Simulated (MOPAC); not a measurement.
**[AlH11O6]2+ (SMILES [OH][Al+2](<-[OH2])(<-[OH2])(<-[OH2])(<-[OH2])<-[OH2]) at 4 levels**

Wanted: a comparison of 4 runs (MNDO, PM3, PM6, PM7) of [AlH11O6]2+. 

Program for the calculation: MOPAC 23.2.5.

5 further runs of the same task are left out: 3 that didn't finish, 2 set aside as unsound or not needed.

### 1 The structure to begin with

The species is [AlH11O6]2+ (18 atoms), meant as a singlet with charge +2. As SMILES, `[OH][Al+2](<-[OH2])(<-[OH2])(<-[OH2])(<-[OH2])<-[OH2]`. The shape comes from GFN2-xTB, which is rough for such elements, and wasn't checked as a minimum. This is one conformer, not always the lowest.

Some bond lengths: Al1–O2 1.670 Å, Al1–O4 1.919 Å, Al1–O7 1.924 Å, Al1–O10 1.920 Å, Al1–O13 1.920 Å, Al1–O16 1.923 Å, O2–H3 0.940 Å, O4–H5 0.961 Å, O4–H6 0.962 Å, O7–H8 0.960 Å, O7–H9 0.963 Å, O10–H11 0.960 Å, O10–H12 0.963 Å, O13–H14 0.961 Å, O13–H15 0.963 Å, O16–H17 0.961 Å. Some angles: O2–Al1–O4 179.1°, O2–Al1–O7 94.8°, O2–Al1–O10 94.0°, O2–Al1–O13 95.0°, O2–Al1–O16 96.9°, O4–Al1–O7 85.5°, O4–Al1–O10 85.7°, O4–Al1–O13 84.2°, O4–Al1–O16 83.9°, O7–Al1–O10 171.2°.

### 2 Energy and forces at MNDO (run 1)

Input file mol.mop:

```
SINGLET GRADIENTS CHARGE=2 1SCF DISP BONDS MNDO AUX(PRECISION=6) T=10M THREADS=1
gradient of AlH11O6
[OH][Al+2](<-[OH2])(<-[OH2])(<-[OH2])(<-[OH2])<-[OH2]
Al 0.022820 1 0.006190 1 0.218210 1
O 0.197580 1 0.068830 1 1.878000 1
H 0.317560 1 0.054690 1 2.809780 1
O -0.190130 1 -0.039220 1 -1.688880 1
H -0.120190 1 0.709280 1 -2.288200 1
H -0.387750 1 -0.822740 1 -2.210510 1
O 1.904730 1 0.170670 1 -0.146910 1
H 2.466140 1 0.072950 1 0.626150 1
H 2.449910 1 0.389800 1 -0.909880 1
O -1.886310 1 -0.185870 1 0.290410 1
H -2.247860 1 -0.053680 1 1.169840 1
H -2.601640 1 -0.380580 1 -0.323650 1
O -0.161500 1 1.904780 1 -0.003290 1
H 0.127510 1 2.352720 1 0.795810 1
H -0.625110 1 2.534030 1 -0.565110 1
O 0.162280 1 -1.903700 1 0.043400 1
H -0.061960 1 -2.376200 1 0.849110 1
H 0.633910 1 -2.501940 1 -0.544270 1
```

Run with:

```console
mopac mol.mop
```

mol.out:

```text
MOPAC v23.2.5
MNDO CALCULATION RESULTS
[...]
           Empirical Formula: H11 O6 Al  =    18 atoms
      MOLECULAR POINT GROUP   :   C1
[...]
     SCF FIELD WAS ACHIEVED
[...]
                              SUM =        -49.64735 KCAL/MOL = FINAL HEAT OF FORMATION
          TOTAL ENERGY            =      -2128.61333 EV
          ELECTRONIC ENERGY       =      -7950.94900 EV
          CORE-CORE REPULSION     =       5822.33567 EV
          COSMO AREA              =        147.93 SQUARE ANGSTROMS
          COSMO VOLUME            =        142.31 CUBIC ANGSTROMS
          GRADIENT NORM           =         84.63824          =       19.94942 PER ATOM
          IONIZATION POTENTIAL    =         18.845636 EV
          HOMO LUMO ENERGIES (EV) =        -18.846 -7.012
          NO. OF FILLED LEVELS    =         24
          MOLECULAR WEIGHT        =        134.0648         POINT GROUP:  C1
[...]
 DIPOLE           X         Y         Z       TOTAL
 POINT-CHG.    -0.451    -0.180    -4.523     4.549
 HYBRID         0.047     0.013     0.132     0.141
 SUM           -0.404    -0.166    -4.390     4.412
[...]
 * JOB ENDED NORMALLY *
[...]
```

It took 0.04 s on 1 thread of Arm Neoverse N1, shared host.

### 3 Energy and forces at PM3 (run 2)

Input file alh11o6.mop:

```
PM3 GRADIENTS 1SCF BONDS DISP CHARGE=2 AUX(PRECISION=9) THREADS=1
gradient of AlH11O6
[OH][Al+2](<-[OH2])(<-[OH2])(<-[OH2])(<-[OH2])<-[OH2]
Al 0.022820 1 0.006190 1 0.218210 1
O 0.197580 1 0.068830 1 1.878000 1
H 0.317560 1 0.054690 1 2.809780 1
O -0.190130 1 -0.039220 1 -1.688880 1
H -0.120190 1 0.709280 1 -2.288200 1
H -0.387750 1 -0.822740 1 -2.210510 1
O 1.904730 1 0.170670 1 -0.146910 1
H 2.466140 1 0.072950 1 0.626150 1
H 2.449910 1 0.389800 1 -0.909880 1
O -1.886310 1 -0.185870 1 0.290410 1
H -2.247860 1 -0.053680 1 1.169840 1
H -2.601640 1 -0.380580 1 -0.323650 1
O -0.161500 1 1.904780 1 -0.003290 1
H 0.127510 1 2.352720 1 0.795810 1
H -0.625110 1 2.534030 1 -0.565110 1
O 0.162280 1 -1.903700 1 0.043400 1
H -0.061960 1 -2.376200 1 0.849110 1
H 0.633910 1 -2.501940 1 -0.544270 1
```

Run with:

```console
mopac alh11o6.mop
```

alh11o6.out:

```text
MOPAC v23.2.5
PM3 CALCULATION RESULTS
[...]
           Empirical Formula: H11 O6 Al  =    18 atoms
      MOLECULAR POINT GROUP   :   C1
[...]
     SCF FIELD WAS ACHIEVED
[...]
                              SUM =        -52.91208 KCAL/MOL = FINAL HEAT OF FORMATION
          TOTAL ENERGY            =      -1972.81529 EV
          ELECTRONIC ENERGY       =      -7746.84333 EV
          CORE-CORE REPULSION     =       5774.02804 EV
          COSMO AREA              =        147.93 SQUARE ANGSTROMS
          COSMO VOLUME            =        142.31 CUBIC ANGSTROMS
          GRADIENT NORM           =         77.24905          =       18.20778 PER ATOM
          IONIZATION POTENTIAL    =         19.391829 EV
          HOMO LUMO ENERGIES (EV) =        -19.392 -8.199
          NO. OF FILLED LEVELS    =         24
          MOLECULAR WEIGHT        =        134.0648         POINT GROUP:  C1
[...]
 DIPOLE           X         Y         Z       TOTAL
 POINT-CHG.    -0.347    -0.144    -3.523     3.543
 HYBRID         0.032     0.019     0.096     0.103
 SUM           -0.315    -0.125    -3.427     3.444
[...]
 * JOB ENDED NORMALLY *
[...]
```

Run time: 0.04 s. Hardware: 1 thread of Arm Neoverse N1, shared host.

Run 3 isn't shown in full; the table further down has it.

### 4 Energy and forces at PM7 (run 4)

Input file alh11o6.mop:

```
BONDS GRADIENTS DISP 1SCF CHARGE=2 PM7 AUX(PRECISION=9) THREADS=1
AlH11O6 charge 2
[OH][Al+2](<-[OH2])(<-[OH2])(<-[OH2])(<-[OH2])<-[OH2]
Al     0.022820 +1     0.006190 +1     0.218210 +1
O      0.197580 +1     0.068830 +1     1.878000 +1
H      0.317560 +1     0.054690 +1     2.809780 +1
O     -0.190130 +1    -0.039220 +1    -1.688880 +1
H     -0.120190 +1     0.709280 +1    -2.288200 +1
H     -0.387750 +1    -0.822740 +1    -2.210510 +1
O      1.904730 +1     0.170670 +1    -0.146910 +1
H      2.466140 +1     0.072950 +1     0.626150 +1
H      2.449910 +1     0.389800 +1    -0.909880 +1
O     -1.886310 +1    -0.185870 +1     0.290410 +1
H     -2.247860 +1    -0.053680 +1     1.169840 +1
H     -2.601640 +1    -0.380580 +1    -0.323650 +1
O     -0.161500 +1     1.904780 +1    -0.003290 +1
H      0.127510 +1     2.352720 +1     0.795810 +1
H     -0.625110 +1     2.534030 +1    -0.565110 +1
O      0.162280 +1    -1.903700 +1     0.043400 +1
H     -0.061960 +1    -2.376200 +1     0.849110 +1
H      0.633910 +1    -2.501940 +1    -0.544270 +1
```

Run with:

```console
mopac alh11o6.mop
```

alh11o6.out:

```text
MOPAC v23.2.5
PM7 CALCULATION RESULTS
[...]
           Empirical Formula: H11 O6 Al  =    18 atoms
      MOLECULAR POINT GROUP   :   C1
[...]
     SCF FIELD WAS ACHIEVED
[...]
                              SUM =        -43.26662 KCAL/MOL = FINAL HEAT OF FORMATION
          TOTAL ENERGY            =      -1975.07808 EV
          ELECTRONIC ENERGY       =      -7860.60852 EV
          CORE-CORE REPULSION     =       5885.53045 EV
          COSMO AREA              =        147.93 SQUARE ANGSTROMS
          COSMO VOLUME            =        142.31 CUBIC ANGSTROMS
          GRADIENT NORM           =        105.55113          =       24.87864 PER ATOM
          IONIZATION POTENTIAL    =         20.241429 EV
          HOMO LUMO ENERGIES (EV) =        -20.241 -6.380
          NO. OF FILLED LEVELS    =         24
          MOLECULAR WEIGHT        =        134.0648         POINT GROUP:  C1
[...]
 DIPOLE           X         Y         Z       TOTAL
 POINT-CHG.    -0.385    -0.160    -4.094     4.115
 HYBRID        -0.014    -0.021    -0.394     0.394
 SUM           -0.400    -0.181    -4.487     4.509
[...]
 * JOB ENDED NORMALLY *
[...]
```

Run time: 0.06 s. Hardware: 1 thread of Arm Neoverse N1, shared host.

### 5 The series

```tsv
run	level	heat of formation (kcal/mol)	HOMO energy (eV)	LUMO energy (eV)	HOMO–LUMO gap (eV)	wall time
1	MNDO	-49.65	-18.85	-7.01	11.83	0.04 s
2	PM3	-52.91	-19.39	-8.20	11.19	0.04 s
3	PM6	19.93	-19.54	-8.04	11.50	0.06 s
4	PM7	-43.27	-20.24	-6.38	13.86	0.06 s
```

### 6 What came out

| quantity | value |
| --- | --- |
| run 4: total energy | -72.58278 Eh |
| run 4: HOMO energy | -20.24 eV |
| run 4: LUMO energy | -6.38 eV |
| run 4: HOMO–LUMO gap | 13.86 eV |
| run 4: dispersion energy | -7.32 kJ/mol |
| run 4: heat of formation at this unrelaxed shape | -43.3 kcal/mol |
| run 4: largest force on an atom | 2.769 eV/Å |

In words: The HOMO–LUMO gap runs from 11.19 eV (PM3) to 13.86 eV (PM7). Force-field and semi-empirical energies have zeros of their own, so their totals don't compare. All runs together took 0.2 s, the longest 0.06 s.
